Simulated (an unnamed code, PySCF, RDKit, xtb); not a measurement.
# WHCl3O2: ranking a sample of isomers

A sample of isomers of WHCl3O2 is drawn. Aim: find which of them has the lowest free energy at 298.15 K, then its properties. The sample is small against all isomers, and the most stable one of this formula need not be in it. One structure proposed beforehand is put among the starts (marked given), to see whether the search confirms or beats it.

Plan: many cheap relaxations first (GFN2-xTB), then density-functional screening, relaxation at PBE0-D4/def2-SVP, vibrations (at GFN2-xTB) and a final energy. The numbers are computed, not measured.

1 further run of the same task is left out (set aside as unsound or not needed).

### 1 Possible bonding patterns

Isomers were drawn by moving bonds and hydrogen atoms under normal valences; this is a sample, not all of them. O–O, O–halogen and N–halogen bonds and N–N–N chains are not drawn. That gives 1 candidate.

```
label                         SMILES     spin
 c145  [O]=[W]([OH])([Cl])([Cl])[Cl]  singlet
```

Candidates are built by distance geometry, with a force field where one applies, in up to four conformers (letters a to d). 6 more come from a given structure, shaken or with two atoms exchanged.

### 2 Search with GFN2-xTB

All 10 starts are relaxed the same way. One of them, c821 (given structure with two atoms exchanged), in full:

The input, start.xyz:

```xyz
7
c821
Cl    -1.011500    -2.068800    -1.056200
Cl     0.099500     1.539700    -2.208300
Cl    -2.087000     0.232600    -0.090200
O     -0.816100     1.943400     1.758200
O      1.768400    -1.232600     0.300000
W     -0.081300     0.386300     0.094600
H      2.189200    -0.868500     1.156200
```

Started as:

```sh
xtb start.xyz --gfn 2 --opt
```

Standard output (excerpt; [...] marks lines left out):

```text
* xtb version 6.7.1
[...]
          :  # basis functions                  49          :
[...]
          :  # electrons                        40          :
[...]
          :  Hamiltonian                  GFN2-xTB          :
[...]
          :  net charge                          0          :
          :  unpaired electrons                  0          :
[...]
   *** convergence criteria satisfied after 38 iterations ***
[...]
   *** GEOMETRY OPTIMIZATION CONVERGED AFTER 30 ITERATIONS ***
[...]
   *** convergence criteria satisfied after 3 iterations ***
[...]
         ::                     SUMMARY                     ::
         :::::::::::::::::::::::::::::::::::::::::::::::::::::
         :: total energy             -24.949677655451 Eh    ::
         :: gradient norm              0.000320705230 Eh/a0 ::
         :: HOMO-LUMO gap              3.284376005280 eV    ::
         ::.................................................::
         :: SCC energy               -25.006205153553 Eh    ::
         :: -> isotropic ES           -0.024662992176 Eh    ::
         :: -> anisotropic ES         -0.003255453385 Eh    ::
         :: -> anisotropic XC         -0.010338022916 Eh    ::
         :: -> dispersion             -0.008297637764 Eh    ::
         :: repulsion energy           0.056527498102 Eh    ::
         :: add. restraining           0.000000000000 Eh    ::
         :: total charge               0.000000000000 e     ::
         :::::::::::::::::::::::::::::::::::::::::::::::::::::
[...]
        20        2.0000           -0.4514541             -12.2847 (HOMO)
        21                         -0.3307555              -9.0003 (LUMO)
[...]
     #   Z          covCN         q      C6AA      α(0)
     1  17          0.892    -0.216   105.948    15.747
     2  17          0.893    -0.216   105.959    15.748
     3  17          0.928    -0.172   104.544    15.642
     4   8          0.830    -0.479    23.337     6.476
     5   8          1.634    -0.496    22.821     6.448
     6  74          4.242     1.212   375.420    42.734
     7   1          0.805     0.368     0.548     1.163
[...]
     #   Z sym  total        # sym  WBO       # sym  WBO       # sym  WBO
 ---------------------------------------------------------------------------
     1  17      1.341 --     6      1.091
     2  17      1.340 --     6      1.091
     3  17      1.436 --     6      1.187
     4   8      2.427 --     6      2.134
     5   8      2.262 --     6      1.205     7      0.812
     6  74      6.749 --     4      2.134     5      1.205     3      1.187
                             1      1.091     2      1.091
     7   1      0.865 --     5      0.812
 ---------------------------------------------------------------------------
[...]
molecular dipole:
                 x           y           z       tot (Debye)
 q only:        1.057      -0.646      -0.331
   full:        1.312      -0.697      -0.192       3.807
molecular quadrupole (traceless):
[...]
          | TOTAL ENERGY              -24.949677655451 Eh   |
          | GRADIENT NORM               0.000320705230 Eh/α |
          | HOMO-LUMO GAP               3.284376005280 eV   |
           -------------------------------------------------
[...]
```

### 3 Distinct minima at GFN2-xTB

10 of the 10 relaxations converged; 5 ended on a minimum already found. 5 distinct structures remain:

```
label    start                   SMILES after     spin  energy (kcal/mol)           note
c145b    drawn  [O]=[W]([OH])([Cl])([Cl])[Cl]  singlet                0.0               
 c856  altered  [O]=[W]([OH])([Cl])([Cl])[Cl]  singlet                9.5               
c145d    drawn  [O]=[W]([OH])([Cl])([Cl])[Cl]  singlet               14.6               
 c063  altered  [ClH].[O][W]([O])([Cl])[Cl] ‡  singlet               36.5  loosely bound
 c578  altered  [O]=[W]([OH])([Cl])([Cl])[Cl]  triplet               66.1
```

‡ marks the bonded skeleton alone, with all bonds drawn single: no Lewis structure was assigned that passes a check against the bond lengths.

GFN2-xTB has no spin polarisation, so it can't rank spin states and is rough for open shells.

### 4 Second filter: single points

A choice of the minima (the low ones first, few conformers of a pattern, up to a cap) and the lowest that fell apart get a single point at r2SCAN-D4/def2-SVP on the tight-binding geometry. The first, c145b:

The input, input.yaml:

```yaml
basis:
  gaussian:
    orbitals: def2-SVP
crystal:
  periodic: [false, false, false]
  atoms:
    - {symbol: Cl, position_ang: [-2.180342, -1.312193, -1.034132]}
    - {symbol: Cl, position_ang: [0.176747, 1.332396, 1.675558]}
    - {symbol: Cl, position_ang: [-2.019494, 1.730329, -0.474257]}
    - {symbol: O, position_ang: [0.533700, 0.296458, -1.293739]}
    - {symbol: O, position_ang: [-0.093781, -1.383714, 0.891120]}
    - {symbol: W, position_ang: [-0.595474, 0.062434, -0.083625]}
    - {symbol: H, position_ang: [0.335698, -2.158082, 1.273864]}
hamiltonian:
  xc: r2scan
  dispersion: d4
scf:
  lower_state_search: off
output:
  orbitals: {seedname: orbitals}
```

Started as:

```sh
dft run input.yaml --threads 2 --pin off --max-ram 5220MiB --events-out events.jsonl --progress --plain --runs-dir runs
```

Standard output (excerpt; [...] marks lines left out):

```text
Warning: RAYON_NUM_THREADS=2 ignored (pool sized by the plan → 2); use --threads N
Functional definition: r2SCAN
  name "r2SCAN"
[...]
1236 factors; their error is unknown
[...]
mean field -43492.29980899 eV, -1598.3125378406 hartree, gradient 6.0e-6 eV, S^2 0.000000; 0 other end points of the search recorded, 0 dependent functions left out
reference -43492.29983181 eV, -1598.3125386793 hartree; 41, 41 occupied and 78, 78 virtual orbitals, 1236 factors
Total energy: -43492.36880506 eV, -1598.3150733996 hartree
Checks for a lower state left out: stability, starts, cluster_reference, orbital_swaps, neighbouring_geometries, increment
```

Run time: 3.9 s. Hardware: 2 threads of Arm Neoverse V1, shared host; peak memory 0.17 GiB.

Relative energies in kcal/mol, each column from its lowest structure that stays in one piece:

```
label                         SMILES     spin  GFN2-xTB  r2SCAN-D4/def2-SVP
c145b  [O]=[W]([OH])([Cl])([Cl])[Cl]  singlet       0.0                 0.0
 c063  [ClH].[O][W]([O])([Cl])[Cl] ‡  singlet      36.5                17.0
 c856  [O]=[W]([OH])([Cl])([Cl])[Cl]  singlet       9.5                21.0
 c578  [O]=[W]([OH])([Cl])([Cl])[Cl]  triplet      66.1                71.2
c063t  [ClH].[O][W]([O])([Cl])[Cl] ‡  triplet         –               117.1
```

‡ marks the bonded skeleton alone, with all bonds drawn single: no Lewis structure was assigned that passes a check against the bond lengths.

Measured from c145b, GFN2-xTB misplaces c063 by 20 kcal/mol against r2SCAN-D4/def2-SVP, so minima dropped on its energies alone could hide the lowest isomer.

### 5 Refinement at PBE0-D4/def2-SVP

3 candidates are relaxed at PBE0-D4/def2-SVP (chosen among the lowest in one piece). The first, c145b:

Changes to input.yaml since step 4:

```diff
@@ -1,4 +1 @@
-basis:
-  gaussian:
-    orbitals: def2-SVP
 crystal:
@@ -13,8 +10,6 @@
     - {symbol: H, position_ang: [0.335698, -2.158082, 1.273864]}
-hamiltonian:
-  xc: r2scan
-  dispersion: d4
-scf:
-  lower_state_search: off
-output:
-  orbitals: {seedname: orbitals}
+basis:
+  gaussian: {orbitals: def2-SVP}
+hamiltonian: {xc: {name: PBE0}, dispersion: d4}
+scf: {lower_state_search: "off"}
+relax: {f_tol: 0.006}
```

Started as:

```sh
dft run input.yaml --threads 2 --pin off --max-ram 5220MiB --events-out events.jsonl --progress --plain --runs-dir runs
```

Standard output (excerpt; [...] marks lines left out):

```text
Warning: RAYON_NUM_THREADS=2 ignored (pool sized by the plan → 2); use --threads N
[...]
Functional definition: PBE0
  name "PBE0"
[...]
1200 factors; integrals over basis functions are off by at most 1.4e-4 eV
[...]
mean field -43478.06390513 eV, -1597.7893780232 hartree, gradient 1.5e-6 eV, S^2 0.000000; 0 other end points of the search recorded, 0 dependent functions left out
[...]
reference -43478.06395475 eV, -1597.7893798469 hartree; 41, 41 occupied and 78, 78 virtual orbitals, 1200 factors
relax step   1: F+E_penalty+E_count = -43478.32584192 eV  Δ(F+E_penalty+E_count) = +0.000e0 eV  max|allowed force component| = 1.210e0 eV/Å  Δτ_max = 0.0000 Å  (18 SCF iters, accepted)
[...]
relax step   5: F+E_penalty+E_count = -43478.42300228 eV  Δ(F+E_penalty+E_count) = -1.023e-3 eV  max|allowed force component| = 8.691e-2 eV/Å  Δτ_max = 0.0189 Å  (23 SCF iters, accepted)
[...]
relax step  19: F+E_penalty+E_count = -43478.51038886 eV  Δ(F+E_penalty+E_count) = -4.131e-6 eV  max|allowed force component| = 3.815e-4 eV/Å  Δτ_max = 0.0012 Å  (16 SCF iters, accepted)
Total energy: -43478.51043853 eV, -1597.8057878231 hartree
Atom 0 at    -2.176597    -1.362981    -0.941662 Å, force     0.000027    -0.000009    -0.000114 eV/Å
Atom 1 at     0.151709     1.249931     1.733084 Å, force     0.000024     0.000009     0.000012 eV/Å
Atom 2 at    -2.064346     1.745941    -0.449844 Å, force    -0.000014    -0.000057     0.000139 eV/Å
Atom 3 at     0.549433     0.350046    -1.360619 Å, force    -0.000091    -0.000198     0.000217 eV/Å
Atom 4 at     0.227415    -1.448638     0.675794 Å, force    -0.000154    -0.000317     0.000192 eV/Å
Atom 5 at    -0.536128     0.051472    -0.124278 Å, force     0.000057     0.000190    -0.000236 eV/Å
Atom 6 at     0.005567    -2.018143     1.422313 Å, force     0.000151     0.000382    -0.000210 eV/Å
Dipole moment:     0.001069    -0.458150     0.446346 e Å
Checks for a lower state left out: stability, starts, cluster_reference, orbital_swaps, neighbouring_geometries, increment
```

It took 66 s on 2 threads of Arm Neoverse V1, shared host; peak memory 0.27 GiB.

Energy change by step (eV): 0.0000, -0.0860, -0.0957, -0.0961, -0.0972, -0.0997, -0.0871, -0.1072, -0.1055, -0.1179, -0.1294, -0.1449, -0.1687, -0.1825, -0.1828, -0.1842, -0.1845, -0.1845, -0.1845.

After the run. Bond lengths: Cl1–W6 2.315 Å, Cl2–W6 2.315 Å, Cl3–W6 2.305 Å, O4–W6 1.672 Å, O5–W6 1.864 Å, O5–H7 0.965 Å. Some angles: Cl1–W6–Cl2 144.1°, Cl1–W6–Cl3 86.0°, Cl1–W6–O4 107.9°, Cl1–W6–O5 87.1°, Cl2–W6–Cl3 86.0°, Cl2–W6–O4 107.9°, Cl2–W6–O5 87.2°, Cl3–W6–O4 101.2°, Cl3–W6–O5 157.5°, O4–W6–O5 101.3°.

### 6 Ranking at PBE0-D4/def2-SVP

```
label     spin  r2SCAN-D4/def2-SVP (kcal/mol)  PBE0-D4/def2-SVP, relaxed (kcal/mol)     time                   note
 c856  singlet                           21.0                                   0.0  3.6 min  same minimum as c145b
c145b  singlet                            0.0                                   0.0     66 s                       
 c063  singlet                           17.0                                   8.4     35 s
```

c856: Bond lengths: Cl1–W6 2.305 Å, Cl2–W6 2.315 Å, Cl3–W6 2.315 Å, O4–W6 1.672 Å, O5–W6 1.864 Å, O5–H7 0.965 Å. Some angles: Cl1–W6–Cl2 86.0°, Cl1–W6–Cl3 86.0°, Cl1–W6–O4 101.2°, Cl1–W6–O5 157.5°, Cl2–W6–Cl3 144.1°, Cl2–W6–O4 107.9°, Cl2–W6–O5 87.2°, Cl3–W6–O4 107.9°, Cl3–W6–O5 87.1°, O4–W6–O5 101.3°.

c145b: Bond lengths: Cl1–W6 2.315 Å, Cl2–W6 2.315 Å, Cl3–W6 2.305 Å, O4–W6 1.672 Å, O5–W6 1.864 Å, O5–H7 0.965 Å. Some angles: Cl1–W6–Cl2 144.1°, Cl1–W6–Cl3 86.0°, Cl1–W6–O4 107.9°, Cl1–W6–O5 87.1°, Cl2–W6–Cl3 86.0°, Cl2–W6–O4 107.9°, Cl2–W6–O5 87.2°, Cl3–W6–O4 101.2°, Cl3–W6–O5 157.5°, O4–W6–O5 101.3°.

c063: Bond lengths: Cl2–W6 2.270 Å, Cl3–W6 2.270 Å, O4–W6 1.688 Å, O5–W6 1.699 Å, Cl1–H7 1.291 Å. Angles: Cl2–W6–Cl3 118.2°, Cl2–W6–O4 105.5°, Cl2–W6–O5 110.7°, Cl3–W6–O4 105.5°, Cl3–W6–O5 110.7°, O4–W6–O5 105.1°.

### 7 Harmonic analysis of the finalists

The lowest few in one piece go on as finalists. In this search the thermal terms come from GFN2-xTB at its own nearest minimum. The first, c145b:

The input, start.xyz:

```xyz
7
c145b
Cl    -2.176597    -1.362981    -0.941662
Cl     0.151709     1.249931     1.733084
Cl    -2.064346     1.745941    -0.449844
O      0.549433     0.350046    -1.360619
O      0.227415    -1.448638     0.675794
W     -0.536128     0.051472    -0.124278
H      0.005567    -2.018143     1.422313
```

Started as:

```sh
xtb start.xyz --gfn 2 --ohess tight
```

Standard output (excerpt; [...] marks lines left out):

```text
* xtb version 6.7.1
[...]
          :  # basis functions                  49          :
[...]
          :  # electrons                        40          :
[...]
          :  Hamiltonian                  GFN2-xTB          :
[...]
          :  net charge                          0          :
          :  unpaired electrons                  0          :
[...]
   *** convergence criteria satisfied after 28 iterations ***
[...]
   *** GEOMETRY OPTIMIZATION CONVERGED AFTER 17 ITERATIONS ***
[...]
   *** convergence criteria satisfied after 3 iterations ***
[...]
         ::                     SUMMARY                     ::
         :::::::::::::::::::::::::::::::::::::::::::::::::::::
         :: total energy             -24.949679645517 Eh    ::
         :: gradient norm              0.000245680408 Eh/a0 ::
         :: HOMO-LUMO gap              3.281330585375 eV    ::
         ::.................................................::
         :: SCC energy               -25.006316764667 Eh    ::
         :: -> isotropic ES           -0.024861806451 Eh    ::
         :: -> anisotropic ES         -0.003275970776 Eh    ::
         :: -> anisotropic XC         -0.010394434326 Eh    ::
         :: -> dispersion             -0.008296794141 Eh    ::
         :: repulsion energy           0.056637119150 Eh    ::
         :: add. restraining           0.000000000000 Eh    ::
         :: total charge              -0.000000000000 e     ::
         :::::::::::::::::::::::::::::::::::::::::::::::::::::
[...]
        20        2.0000           -0.4514268             -12.2839 (HOMO)
        21                         -0.3308403              -9.0026 (LUMO)
[...]
     #   Z          covCN         q      C6AA      α(0)
     1  17          0.892    -0.217   105.987    15.750
     2  17          0.892    -0.217   105.985    15.750
     3  17          0.928    -0.171   104.511    15.640
     4   8          0.830    -0.479    23.342     6.477
     5   8          1.634    -0.496    22.817     6.448
     6  74          4.242     1.213   375.320    42.728
     7   1          0.805     0.368     0.548     1.163
[...]
          | TOTAL ENERGY              -24.949679645650 Eh   |
          | TOTAL ENTHALPY            -24.921614925575 Eh   |
          | TOTAL FREE ENERGY         -24.968213987457 Eh   |
          | GRADIENT NORM               0.000245651127 Eh/α |
[...]
```

### 8 Thermal terms of the finalists

As xtb prints them, at 298.15 K, with its own treatment of low modes:

```
label                         SMILES     spin  lowest mode (cm⁻¹)  zero-point (kcal/mol)  G − E (kcal/mol)
c145b  [O]=[W]([OH])([Cl])([Cl])[Cl]  singlet                  55                   11.1             -11.6
 c063  [ClH].[O][W]([O])([Cl])[Cl] ‡  singlet                  72                    9.4             -14.1
```

‡ marks the bonded skeleton alone, with all bonds drawn single: no Lewis structure was assigned that passes a check against the bond lengths.

### 9 The final energy

Each finalist gets a single point at CCSD(T)/def2-SVP + MP2/def2-TZVPP - MP2/def2-SVP.

c145b, CCSD(T)/def2-SVP:

The input, input.yaml:

```yaml
crystal:
  periodic: [false, false, false]
  atoms:
    - {symbol: Cl, position_ang: [-2.176597, -1.362981, -0.941662]}
    - {symbol: Cl, position_ang: [0.151709, 1.249931, 1.733084]}
    - {symbol: Cl, position_ang: [-2.064346, 1.745941, -0.449844]}
    - {symbol: O, position_ang: [0.549433, 0.350046, -1.360619]}
    - {symbol: O, position_ang: [0.227415, -1.448638, 0.675794]}
    - {symbol: W, position_ang: [-0.536128, 0.051472, -0.124278]}
    - {symbol: H, position_ang: [0.005567, -2.018143, 1.422313]}
basis:
  gaussian:
    orbitals: def2-SVP
correlation:
  method: ccsd_t
  frozen_orbitals: {H: 0, Cl: 5, W: 0, O: 1}
```

Started as:

```sh
dft run input.yaml --threads 2 --pin off --max-ram 5220MiB --events-out events.jsonl --progress --plain --runs-dir runs
```

Standard output (excerpt; [...] marks lines left out):

```text
Warning: RAYON_NUM_THREADS=2 ignored (pool sized by the plan → 2); use --threads N
Functional definition: HF
  name "HF"
[...]
1106 factors; integrals over basis functions are off by at most 8.0e-4 eV
[...]
mean field -43396.56957645 eV, -1594.7945166832 hartree, gradient 3.1e-6 eV, S^2 0.000000; 0 other end points of the search recorded, 0 dependent functions left out
17 core orbitals not correlated: weight in the atoms' cores, before any rotation towards them, 1.000 or more for the frozen orbitals, at most 0.000 for the correlated occupied ones
reference -43396.56957645 eV, -1594.7945166832 hartree; 24, 24 occupied and 78, 78 virtual orbitals, 1106 factors
second order -32.06378247 eV of doubles, -0.00000000 eV of singles
cycle   1  -29.35046554 eV  change     2.7e0 eV  update   2.9e-1
[...]
cycle  14  -31.22634855 eV  change    3.3e-5 eV  update   8.1e-6
perturbative correction -1.39413494 eV, -0.0512335142 hartree
Total energy: -43429.19005994 eV, -1595.9932973406 hartree
```

It took 33 s on 2 threads of Arm Neoverse V1, shared host; peak memory 0.68 GiB.

### 10 c145b at MP2/def2-TZVPP

Changes to input.yaml since step 9:

```diff
@@ -12,5 +12,5 @@
   gaussian:
-    orbitals: def2-SVP
+    orbitals: def2-TZVPP
 correlation:
-  method: ccsd_t
+  method: mp2
   frozen_orbitals: {H: 0, Cl: 5, W: 0, O: 1}
```

Started as:

```sh
dft run input.yaml --threads 2 --pin off --max-ram 5220MiB --events-out events.jsonl --progress --plain --runs-dir runs
```

Standard output:

```text
Warning: RAYON_NUM_THREADS=2 ignored (pool sized by the plan → 2); use --threads N
[... 2 set-up lines as earlier in the session ...]
  exchange = exact_x
  correlation = 0
1625 factors; integrals over basis functions are off by at most 7.7e-4 eV
mean field evaluation 1: about -43403.7682 eV, gradient 7.7e1 eV
mean field evaluation 2: about -43404.1633 eV, gradient 7.8e1 eV
mean field evaluation 4: about -43415.5083 eV, gradient 1.0e1 eV
mean field evaluation 8: about -43415.7677 eV, gradient 1.3e0 eV
mean field evaluation 16: about -43415.7747 eV, gradient 1.5e-6 eV
mean field -43415.77469370 eV, -1595.5002917244 hartree, gradient 1.5e-6 eV, S^2 0.000000; 0 other end points of the search recorded, 0 dependent functions left out
17 core orbitals not correlated: weight in the atoms' cores, before any rotation towards them, 1.000 or more for the frozen orbitals, at most 0.000 for the correlated occupied ones
reference -43415.77469370 eV, -1595.5002917244 hartree; 24, 24 occupied and 217, 217 virtual orbitals, 1625 factors
second order -42.88066692 eV of doubles, -0.00000000 eV of singles
Total energy: -43458.65536062 eV, -1597.0761271681 hartree
```

Run time: 11 s. Hardware: 2 threads of Arm Neoverse V1, shared host; peak memory 0.72 GiB.

[end of part 1 of 2]
